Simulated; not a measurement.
# As4 (arsenic tetramer) at BLYP/cc-pVDZ

Aim: the vertical singlet–triplet gap of As4 (arsenic tetramer) at BLYP/cc-pVDZ, from 2 runs. 

Program for the calculation: unnamed code.

24 further runs of the same task are left out: 7 that didn't finish, 17 set aside as unsound or not needed. Runs told in other sessions of the task aren't counted.

## Step 1: Starting point

The species is As4 (4 atoms), meant as a singlet with charge 0. SMILES: `[As]12[As]3[As]1[As]23`. Geometry: relaxed at PBE0-D4/def2-TZVP.

Bond lengths: As1–As2 2.424 Å, As1–As3 2.424 Å, As2–As3 2.424 Å, As1–As4 2.424 Å, As2–As4 2.424 Å, As3–As4 2.424 Å. Some angles: As1–As2–As3 60.0°, As1–As2–As4 60.0°, As3–As2–As4 60.0°, As2–As1–As3 60.0°, As2–As1–As4 60.0°, As3–As1–As4 60.0°, As1–As3–As2 60.0°, As1–As3–As4 60.0°, As2–As3–As4 60.0°, As1–As4–As2 60.0°.

## Step 2: A single-point energy at BLYP/cc-pVDZ

Input file input.yaml:

```yaml
crystal:
  periodic: [false, false, false]
  atoms:
    - {symbol: As, position_ang: [0.408230, -1.037610, 0.980150]}
    - {symbol: As, position_ang: [-0.244980, 1.281220, 0.708840]}
    - {symbol: As, position_ang: [-1.243230, -0.430680, -0.687660]}
    - {symbol: As, position_ang: [1.079970, 0.187070, -1.001320]}
basis:
  gaussian:
    orbitals: cc-pVDZ
hamiltonian:
  xc: {name: BLYP}
accuracy: high
output:
  orbitals: {seedname: orbitals}
```

Run with:

```bash
dft run input.yaml --threads 1 --pin off --max-ram 3480MiB --events-out events.jsonl --progress --plain --runs-dir runs
```

Standard output:

```text
Warning: RAYON_NUM_THREADS=1 ignored (pool sized by the plan → 1); use --threads N
Functional definition: BLYP
  name "BLYP"
  parameter beta = 0.0042
  parameter a = 0.04918
  parameter b = 0.132
  parameter c = 0.2533
  parameter d = 0.349
  exchange = b88_x(beta = beta)
  correlation = lyp_c(a = a, b = b, c = c, d = d)
2312 factors; integrals over basis functions are off by at most 4.5e-9 eV
mean field evaluation 1: about -243369.8154 eV, gradient 1.2e1 eV
mean field evaluation 2: about -243369.4801 eV, gradient 1.6e1 eV
mean field evaluation 4: about -243370.3616 eV, gradient 2.5e-2 eV
mean field evaluation 8: about -243370.3439 eV, gradient 2.6e-3 eV
mean field evaluation 16: about -243370.3439 eV, gradient 2.7e-7 eV
mean field -243370.34387667 eV, -8943.6951751236 hartree, gradient 3.2e-8 eV, S^2 0.000000; 0 other end points of the search recorded, 0 dependent functions left out
reference -243370.34391909 eV, -8943.6951766826 hartree; 66, 66 occupied and 42, 42 virtual orbitals, 2312 factors
Total energy: -243370.34391909 eV, -8943.6951766826 hartree
```

Wall time 8.1 s (1 thread of Intel Xeon Platinum 8559C (Emerald Rapids), shared host); peak memory 0.34 GiB.

## Step 3: The triplet, same level

Input file job.yaml:

```yaml
crystal:
  periodic: [false, false, false]
  atoms:
    - symbol: As
      position_ang: [0.408230, -1.037610, 0.980150]
    - symbol: As
      position_ang: [-0.244980, 1.281220, 0.708840]
    - symbol: As
      position_ang: [-1.243230, -0.430680, -0.687660]
    - symbol: As
      position_ang: [1.079970, 0.187070, -1.001320]
basis:
  gaussian: {orbitals: cc-pVDZ}
magnetization: {spin_polarized: true, initial_magnetization: 2}
hamiltonian: {xc: {name: BLYP}}
accuracy: high
output: {orbitals: {seedname: orbitals}}
```

Run with:

```bash
dft run job.yaml --threads 1 --pin off --max-ram 3480MiB --events-out events.jsonl --progress --plain --runs-dir runs
```

Standard output, shortened:

```text
Warning: RAYON_NUM_THREADS=1 ignored (pool sized by the plan → 1); use --threads N
[... 2 set-up lines as earlier in the session ...]
[...]
2312 factors; integrals over basis functions are off by at most 4.5e-9 eV
[...]
mean field -243366.37725883 eV, -8943.5494046068 hartree, gradient 3.2e-8 eV, S^2 2.006125; 10 other end points of the search recorded, 0 dependent functions left out
reference -243366.37730195 eV, -8943.5494061913 hartree; 67, 65 occupied and 41, 43 virtual orbitals, 2312 factors
Total energy: -243366.37730195 eV, -8943.5494061913 hartree
```

Wall time 78 s (1 thread of Intel Xeon Platinum 8559C (Emerald Rapids), shared host); peak memory 0.47 GiB.

## Step 4: Outcome

Level: BLYP/cc-pVDZ.

```
                                        quantity           value
                           singlet: total energy  -8943.69518 Eh
                            singlet: HOMO energy        -5.73 eV
                            singlet: LUMO energy        -1.41 eV
                          singlet: HOMO–LUMO gap         4.32 eV
                           triplet: total energy  -8943.54941 Eh
     triplet: HOMO energy (highest over α and β)        -1.93 eV
                                   triplet: ⟨S²⟩           2.006
vertical energy of the triplet above the singlet        3.967 eV
```

In words: At this shape the triplet lies 3.97 eV (91 kcal/mol) above the singlet.
